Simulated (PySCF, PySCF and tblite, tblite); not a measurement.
# C7H10O: conformers and averaged spectra, part 3 of 3

PySCF and tblite. Atoms count from 0. Earlier steps stand in the parts before.

### 10 Couplings, conformer 3: B3LYP/6-31G*+pcJ-1

Job settings and geometry (Å):

```
{"job": {"xc": "B3LYP", "basis": {"default": "6-31G*", "H": "pcJ-1"}, "nuclei": ["H", "F", "P", "Si", "B"], "kind": "j"}, "charge": 0, "multiplicity": 1}
O      3.213076    -0.352835     0.587149
C      2.641346     0.298615    -0.250111
C      1.187794     0.376282    -0.411736
C      0.334414     0.285684     0.845066
C     -1.033650     0.931544     0.758679
C     -1.914480    -0.109649     0.047053
C     -0.961525    -0.988446    -0.781169
C      0.377992    -0.869702    -0.082980
H      3.211224     0.905988    -0.982915
H      0.833818     1.009062    -1.214835
H      0.860995     0.280071     1.787553
H     -1.419528     1.168693     1.749097
H     -0.988920     1.860844     0.186990
H     -2.682571     0.355563    -0.568965
H     -2.413000    -0.727945     0.794549
H     -1.298780    -2.023617    -0.809628
H     -0.896274    -0.630572    -1.810752
H      0.939308    -1.763264     0.145301
```

Log:

```text
coarse grid: 14888 points
cycle   1  E = -347.8649535038  dE =  1.310e+00  |g| = 8.487e-01  |ddm| = 3.750e+00
cycle   2  E = -347.3247699385  dE =  5.402e-01  |g| = 1.821e+00  |ddm| = 2.741e+00
cycle   3  E = -348.0111435527  dE = -6.864e-01  |g| = 2.125e-01  |ddm| = 2.157e+00
cycle   4  E = -348.0207734183  dE = -9.630e-03  |g| = 9.415e-02  |ddm| = 3.059e-01
cycle   5  E = -348.0228086504  dE = -2.035e-03  |g| = 1.910e-02  |ddm| = 1.092e-01
cycle   6  E = -348.0228882736  dE = -7.962e-05  |g| = 6.855e-03  |ddm| = 2.449e-02
cycle   7  E = -348.0228994956  dE = -1.122e-05  |g| = 1.424e-03  |ddm| = 7.356e-03
cycle   8  E = -348.0228998991  dE = -4.035e-07  |g| = 5.340e-04  |ddm| = 1.965e-03
final grid: 143384 points
cycle   9  E = -347.9589349420  dE = -5.132e-05  |g| = 7.719e-03  |ddm| = 3.197e-02
cycle  10  E = -347.9589182603  dE =  1.668e-05  |g| = 1.145e-02  |ddm| = 1.839e-02
cycle  11  E = -347.9589496260  dE = -3.137e-05  |g| = 2.332e-03  |ddm| = 1.229e-02
cycle  12  E = -347.9589506823  dE = -1.056e-06  |g| = 4.318e-04  |ddm| = 2.343e-03
cycle  13  E = -347.9589507153  dE = -3.308e-08  |g| = 1.614e-04  |ddm| = 5.057e-04
cycle  14  E = -347.9589507216  dE = -6.237e-09  |g| = 2.892e-05  |ddm| = 1.644e-04
cycle  15  E = -347.9589507218  dE = -1.892e-10  |g| = 8.963e-06  |ddm| = 3.633e-05
converged SCF energy = -347.9589507218

Indirect spin-spin couplings (Hz)
  i      j    bonds     total        FC       PSO       DSO        SD
  8 H    9 H    3      2.229     2.079    -0.230     0.380         -
  8 H   10 H    4     -0.249     0.250     0.878    -1.376         -
  8 H   12 H    5      0.163     0.253     0.257    -0.347         -
  8 H   14 H    6     -0.328    -0.015     0.803    -1.115         -
  8 H   16 H    5      0.161     0.251     0.255    -0.345         -
  8 H   17 H    4     -0.243     0.254     0.876    -1.373         -
  9 H   10 H    3      2.291     3.008     1.698    -2.415         -
  9 H   11 H    4     -0.272     0.160     0.973    -1.404         -
  9 H   14 H    5     -0.349     0.068     1.009    -1.426         -
  9 H   15 H    4     -0.275     0.158     0.974    -1.406         -
  9 H   17 H    3      2.299     3.016     1.699    -2.415         -
 10 H   11 H    3      7.613     7.480    -0.125     0.258         -
 10 H   12 H    3      1.374     1.932     1.152    -1.710         -
 10 H   13 H    4     -0.852    -0.267     1.342    -1.927         -
 10 H   14 H    4     -0.363    -0.106     0.495    -0.753         -
 10 H   15 H    4     -0.710    -0.236     1.061    -1.535         -
 10 H   16 H    4     -0.889    -0.267     1.431    -2.052         -
 10 H   17 H    3      7.985     8.021     0.212    -0.248         -
 11 H   12 H    2    -14.409   -14.101     1.790    -2.098         -
 11 H   13 H    3      0.397     0.832     0.922    -1.357         -
 11 H   14 H    3     11.325    11.140    -0.228     0.413         -
 11 H   15 H    4      0.365     0.842     1.107    -1.584         -
 11 H   16 H    4     -1.114    -0.531     1.316    -1.899         -
 11 H   17 H    4     -0.708    -0.234     1.063    -1.538         -
 12 H   13 H    3      8.675     8.516    -0.164     0.324         -
 12 H   14 H    3     11.102    11.903     1.651    -2.452         -
 12 H   15 H    4     -1.112    -0.529     1.316    -1.899         -
 12 H   17 H    4     -0.891    -0.269     1.430    -2.052         -
 13 H   14 H    2    -13.284   -12.925     1.854    -2.214         -
 13 H   15 H    3      0.399     0.835     0.923    -1.359         -
 13 H   16 H    3      8.677     8.517    -0.164     0.324         -
 13 H   17 H    4     -0.851    -0.267     1.342    -1.927         -
 14 H   15 H    3     11.337    11.151    -0.229     0.415         -
 14 H   16 H    3     11.074    11.875     1.651    -2.451         -
 14 H   17 H    4     -0.363    -0.105     0.497    -0.755         -
 15 H   16 H    2    -14.412   -14.104     1.790    -2.098         -
 15 H   17 H    3      7.618     7.484    -0.127     0.260         -
 16 H   17 H    3      1.363     1.919     1.150    -1.706         -
```

Run time: 34 s. Hardware: 1 thread of Arm Neoverse V1, shared host; peak memory 1.1 GiB.

In short: HOMO -6.70 eV, LUMO -0.51 eV; dipole 2.86 D.

### 11 Couplings, conformer 4: B3LYP/6-31G*+pcJ-1

Job settings and geometry (Å):

```
{"job": {"xc": "B3LYP", "basis": {"default": "6-31G*", "H": "pcJ-1"}, "nuclei": ["H", "F", "P", "Si", "B"], "kind": "j"}, "charge": 0, "multiplicity": 1}
O      3.427553     0.172044    -1.422917
C      2.626190    -0.175306    -0.595082
C      1.189599     0.102034    -0.635986
C      0.452377     0.336706     0.669839
C     -0.798145     1.188896     0.567466
C     -1.892799     0.223573     0.082458
C     -1.169054    -0.911015    -0.662260
C      0.229029    -0.930316    -0.074287
H      2.942973    -0.757444     0.296390
H      0.868711     0.668209    -1.502134
H      1.033848     0.378414     1.578914
H     -1.054800     1.629213     1.529951
H     -0.653530     2.003490    -0.144357
H     -2.628492     0.721982    -0.546463
H     -2.414860    -0.190054     0.946366
H     -1.670748    -1.866469    -0.514670
H     -1.135089    -0.713915    -1.735206
H      0.638479    -1.873725     0.255333
```

Log:

```text
coarse grid: 14888 points
cycle   1  E = -347.8619441859  dE =  1.312e+00  |g| = 8.515e-01  |ddm| = 3.746e+00
cycle   2  E = -347.3183054900  dE =  5.436e-01  |g| = 1.828e+00  |ddm| = 2.830e+00
cycle   3  E = -348.0086432367  dE = -6.903e-01  |g| = 2.193e-01  |ddm| = 2.258e+00
cycle   4  E = -348.0189997589  dE = -1.036e-02  |g| = 9.708e-02  |ddm| = 3.264e-01
cycle   5  E = -348.0211711349  dE = -2.171e-03  |g| = 2.027e-02  |ddm| = 1.138e-01
cycle   6  E = -348.0212628869  dE = -9.175e-05  |g| = 6.116e-03  |ddm| = 2.466e-02
cycle   7  E = -348.0212716436  dE = -8.757e-06  |g| = 1.717e-03  |ddm| = 7.775e-03
final grid: 143384 points
cycle   8  E = -347.9575472881  dE = -5.134e-05  |g| = 8.888e-03  |ddm| = 3.591e-02
cycle   9  E = -347.9575116016  dE =  3.569e-05  |g| = 1.565e-02  |ddm| = 2.236e-02
cycle  10  E = -347.9575652647  dE = -5.366e-05  |g| = 2.849e-03  |ddm| = 1.574e-02
cycle  11  E = -347.9575669248  dE = -1.660e-06  |g| = 3.162e-04  |ddm| = 2.689e-03
cycle  12  E = -347.9575669434  dE = -1.854e-08  |g| = 1.353e-04  |ddm| = 4.848e-04
cycle  13  E = -347.9575669477  dE = -4.324e-09  |g| = 3.401e-05  |ddm| = 1.553e-04
cycle  14  E = -347.9575669480  dE = -2.614e-10  |g| = 1.047e-05  |ddm| = 3.710e-05
converged SCF energy = -347.9575669480

Indirect spin-spin couplings (Hz)
  i      j    bonds     total        FC       PSO       DSO        SD
  8 H    9 H    3      6.516     7.522     1.721    -2.727         -
  8 H   10 H    4      0.358    -0.197    -0.996     1.551         -
  8 H   12 H    5     -0.171     0.094     0.693    -0.958         -
  8 H   13 H    6     -0.313    -0.015     0.791    -1.088         -
  8 H   14 H    6     -0.195    -0.007     0.553    -0.741         -
  8 H   16 H    5     -0.172     0.092     0.691    -0.955         -
  8 H   17 H    4      0.362    -0.197    -1.004     1.563         -
  9 H   10 H    3      2.465     3.186     1.702    -2.422         -
  9 H   11 H    4     -0.151     0.269     0.962    -1.382         -
  9 H   14 H    5     -0.355     0.055     0.998    -1.408         -
  9 H   15 H    4     -0.167     0.254     0.964    -1.385         -
  9 H   17 H    3      2.487     3.207     1.702    -2.423         -
 10 H   11 H    3      7.753     7.623    -0.120     0.250         -
 10 H   12 H    3      1.483     2.057     1.180    -1.754         -
 10 H   13 H    4     -0.913    -0.321     1.356    -1.947         -
 10 H   14 H    4     -0.364    -0.102     0.499    -0.762         -
 10 H   15 H    4     -0.729    -0.252     1.079    -1.556         -
 10 H   16 H    4     -0.602     0.021     1.449    -2.073         -
 10 H   17 H    3      8.182     8.255     0.324    -0.397         -
 11 H   12 H    2    -14.291   -13.976     1.793    -2.108         -
 11 H   13 H    3      0.378     0.810     0.919    -1.351         -
 11 H   14 H    3     11.292    11.110    -0.220     0.401         -
 11 H   15 H    4      0.444     0.923     1.115    -1.594         -
 11 H   16 H    4     -1.142    -0.560     1.317    -1.900         -
 11 H   17 H    4     -0.728    -0.249     1.083    -1.561         -
 12 H   13 H    3      8.605     8.446    -0.162     0.322         -
 12 H   14 H    3     11.209    12.012     1.658    -2.461         -
 12 H   15 H    4     -1.141    -0.558     1.317    -1.900         -
 12 H   17 H    4     -0.608     0.015     1.449    -2.073         -
 13 H   14 H    2    -13.253   -12.891     1.857    -2.219         -
 13 H   15 H    3      0.381     0.815     0.921    -1.355         -
 13 H   16 H    3      8.604     8.445    -0.162     0.321         -
 13 H   17 H    4     -0.913    -0.321     1.356    -1.947         -
 14 H   15 H    3     11.313    11.131    -0.221     0.404         -
 14 H   16 H    3     11.164    11.966     1.657    -2.459         -
 14 H   17 H    4     -0.364    -0.100     0.503    -0.766         -
 15 H   16 H    2    -14.286   -13.970     1.794    -2.109         -
 15 H   17 H    3      7.758     7.627    -0.122     0.253         -
 16 H   17 H    3      1.466     2.039     1.176    -1.749         -
```

It took 33 s on 1 thread of Arm Neoverse V1, shared host; peak memory 1.1 GiB.

In short: HOMO -6.65 eV, LUMO -0.43 eV; dipole 3.55 D.

### 12 Averages: properties at CAM-B3LYP/pcSseg-1 in dichloromethane

Job settings and geometry (Å):

```
{"job": {"study": "conf", "smiles": "O=C[C@@H]1[C@H]2CCC[C@@H]12", "search": {"seed": 3898, "n_embed": 90, "ff_keep": 18, "window": 3.0, "nmax": 7, "temps": [250, 273.15, 298.15, 323.15, 373.15], "t_ref": 298.15, "order": 0.0005}, "level": {"nmr": {"xc": "CAM-B3LYP", "basis": "pcSseg-1", "solvent": "dichloromethane"}, "j": {"xc": "B3LYP", "basis": {"default": "6-31G*", "H": "pcJ-1"}, "nuclei": ["H", "F", "P", "Si", "B"]}}, "kind": "conf"}, "charge": 0, "multiplicity": 1}
O      3.099186    -0.763422    -0.677234
C      2.554114    -0.416886     0.340395
C      1.129094    -0.107601     0.474039
C      0.165982    -0.900846    -0.399796
C     -1.253023    -1.012745     0.105477
C     -1.664661     0.429360     0.441608
C     -0.795986     1.331767    -0.449019
C      0.442002     0.514911    -0.734648
H      3.130840    -0.307255     1.281855
H      0.805271     0.188891     1.460861
H      0.586333    -1.716697    -0.968985
H     -1.877694    -1.416169    -0.693770
H     -1.340851    -1.672838     0.969064
H     -1.467844     0.639630     1.493055
H     -2.726688     0.595438     0.268605
H     -1.301016     1.542828    -1.393563
H     -0.569726     2.283227     0.033445
H      1.075907     0.794724    -1.563046
```

Log:

```text
conformer  sym    E(xTB)   E(DFT)   G(298.15 K)  weight  dipole/D
    1     Cs      0.000    0.228    0.298   0.3746    4.667
    2     Cs      0.131    0.000    0.000   0.6197    3.921
    3     Cs      2.108    3.194    2.991   0.0040    3.833
    4     Cs      2.029    3.590    3.475   0.0018    4.593

mean shielding (ppm) by class
class atoms           250 K   273.15 K   298.15 K   323.15 K   373.15 K
  0 O  0           -281.053   -281.153   -281.244   -281.321    -281.44
  1 C  1            -31.572    -31.547    -31.523    -31.501    -31.461
  2 C  2            149.227    149.183     149.13     149.07    148.926
  3 C  3,7          149.852    149.932    150.003     150.06    150.143
  4 C  4,6           154.31    154.312    154.312     154.31    154.298
  5 C  5            161.915    161.899    161.874    161.841    161.753
  6 H  8             21.955     21.969     21.981     21.992     22.009
  7 H  9             30.146     30.152     30.157     30.162     30.171
  8 H  10,17         29.808     29.807     29.806     29.805     29.804
  9 H  11,15         29.772     29.771      29.77     29.768     29.766
 10 H  12,16         29.829     29.829      29.83     29.831     29.834
 11 H  13            30.446     30.446     30.445     30.444     30.441
 12 H  14            30.079     30.078     30.077     30.076     30.073
```

Run time: 4.8 min. Hardware: 1 thread of Arm Neoverse V1, shared host. This counts the runs that the step sums up.

The search (ETKDG and KDG, MMFF94s, GFN2-xTB) embedded 90 structures, kept 4 distinct ones after the force field and 4 after xTB; 4 were carried on (window 3.0 kcal/mol at the search's own energies). Energies: CAM-B3LYP/pcSseg-1 in dichloromethane with D3(BJ).

Conformer by conformer (298 K):

| no. | group | mirror pair | ΔE xTB | ΔE DFT | ΔG | weight (%) | μ (D) | O0–C1–C2–C3 (°) | A, B, C (GHz) |
| --- | --- | --- | --- | --- | --- | --- | --- | --- | --- |
| 1 | Cs | no | 0.00 | 0.23 | 0.30 | 37.5 | 4.67 | -147 | 4.85, 1.30, 1.21 |
| 2 | Cs | no | 0.13 | 0.00 | 0.00 | 62.0 | 3.92 | 33 | 5.08, 1.41, 1.29 |
| 3 | Cs | no | 2.11 | 3.19 | 2.99 | 0.4 | 3.83 | 33 | 5.29, 1.37, 1.24 |
| 4 | Cs | no | 2.03 | 3.59 | 3.48 | 0.2 | 4.59 | -146 | 5.36, 1.25, 1.14 |

Energies in kcal/mol. ΔG holds xTB vibrations and rotation, symmetry numbers and mirror pairs.

Weights (%) by temperature:

```csv
no.,250 K,273 K,298 K,323 K,373 K
2,64.0,63.0,62.0,61.1,59.5
1,35.8,36.7,37.5,38.1,38.9
3,0.2,0.3,0.4,0.6,1.1
4,0.1,0.1,0.2,0.3,0.5
```

Other ways of weighting, at the same temperature:

```csv
scheme,2,1,3,4,mean μ (D)
DFT free energy,62,37,0,0,4.20
"DFT energy, symmetry counted",59,40,0,0,4.22
DFT energy alone,59,40,0,0,4.22
"xTB energy, symmetry counted",43,54,2,2,4.33
xTB free energy,45,50,2,2,4.31
lowest conformer only,100,0,0,0,3.92
equal weights,25,25,25,25,4.25
conformers found from three starts alone,0,0,69,31,4.07
```

Shifts against references run at the same level (¹³C TMS 185.9, ¹H TMS 31.76 ppm of shielding), by class of atoms, at 298 K:

```
   atoms                               environment       no. 2       no. 1       no. 3     average
      C1                  aldehyde carbonyl carbon       218.4       215.8       216.9       217.4
      C2                three-membered-ring carbon        35.8        38.1        51.2        36.7
  C3, C7                three-membered-ring carbon        39.3        30.1        42.0        35.9
  C4, C6                         sp3 CH2 in a ring        31.8        31.2        34.2        31.6
      C5                         sp3 CH2 in a ring        23.9        23.9        35.3        24.0
      H8   hydrogen on an aldehyde carbonyl carbon       10.32        8.87       10.30        9.78
H11, H15          hydrogen on an sp3 CH2 in a ring        1.96        2.03        2.21        1.99
H10, H17  hydrogen on a three-membered-ring carbon        1.93        1.98        2.11        1.95
H12, H16          hydrogen on an sp3 CH2 in a ring        1.94        1.92        1.57        1.93
     H14          hydrogen on an sp3 CH2 in a ring        1.68        1.67        2.09        1.68
      H9  hydrogen on a three-membered-ring carbon        1.82        1.25        1.52        1.60
     H13          hydrogen on an sp3 CH2 in a ring        1.33        1.28        1.75        1.31
      O0                           aldehyde oxygen  -277.1 (σ)  -288.2 (σ)  -276.9 (σ)  -281.2 (σ)
```

Couplings (Hz, B3LYP/6-31G*+pcJ-1; one pair named for each class), from conformers that hold 100 % of the weight:

| pair | bonds | no. 2 | no. 1 | no. 3 | average |
| --- | --- | --- | --- | --- | --- |
| H13–H14 | 2 | -14.3 | -14.3 | -13.3 | -14.3 |
| H11–H12 | 2 | -13.6 | -13.5 | -14.4 | -13.6 |
| H11–H13 | 3 | 10.8 | 10.8 | 0.4 | 10.7 |
| H11–H14 | 3 | 10.0 | 9.9 | 11.3 | 10.0 |
| H12–H13 | 3 | 9.6 | 9.6 | 8.7 | 9.6 |
| H10–H17 | 3 | 6.9 | 7.0 | 8.0 | 7.0 |
| H10–H11 | 3 | 4.9 | 5.2 | 7.6 | 5.0 |
| H8–H9 | 3 | 2.5 | 6.4 | 2.2 | 4.0 |
| H9–H10 | 3 | 2.3 | 2.4 | 2.3 | 2.3 |
| H9–H11 | 4 | -1.1 | -1.0 | -0.3 | -1.1 |
| H10–H13 | 4 | -1.0 | -1.0 | -0.8 | -1.0 |
| H11–H16 | 4 | -0.8 | -0.9 | -1.1 | -0.8 |
| H10–H16 | 4 | -0.9 | -0.7 | -0.9 | -0.8 |
| H12–H16 | 4 | -0.8 | -0.8 | 0.0 | -0.8 |
| H10–H15 | 4 | -0.8 | -0.7 | -0.7 | -0.8 |

Effective distances for nuclear Overhauser effects, ⟨r⁻⁶⟩^(−1/6) over all pairs of two classes (Å): H13···H14 1.76; H11···H12 1.98; H9···H13 2.31; H12···H13 2.37; H11···H14 2.39; H8···H9 2.53; H12···H14 2.75; H10···H11 2.76.

### 13 Results

This closing draws on all 3 parts.

| quantity | value |
| --- | --- |
| conformers | 4; the first in weight is no. 2 (Cs), 62 % at 298 K |
| root-mean-square dipole | 4.22 D |
| averaged ¹³C shifts (CAM-B3LYP/pcSseg-1 in dichloromethane) | 217.4, 36.7, 35.9, 31.6, 24.0 ppm |
| averaged ¹H shifts (CAM-B3LYP/pcSseg-1 in dichloromethane) | 9.78, 1.99, 1.95, 1.93, 1.68, 1.60, 1.31 ppm |

In words: At 298 K conformer 2 holds 62 % of the ensemble (64 % at 250 K, 59 % at 373 K). xTB puts no. 1 lowest, DFT no. 2. Among conformers over 5 %, H8 differs by 1.45 ppm, while the average moves by 0.05 ppm from 250 to 373 K. 
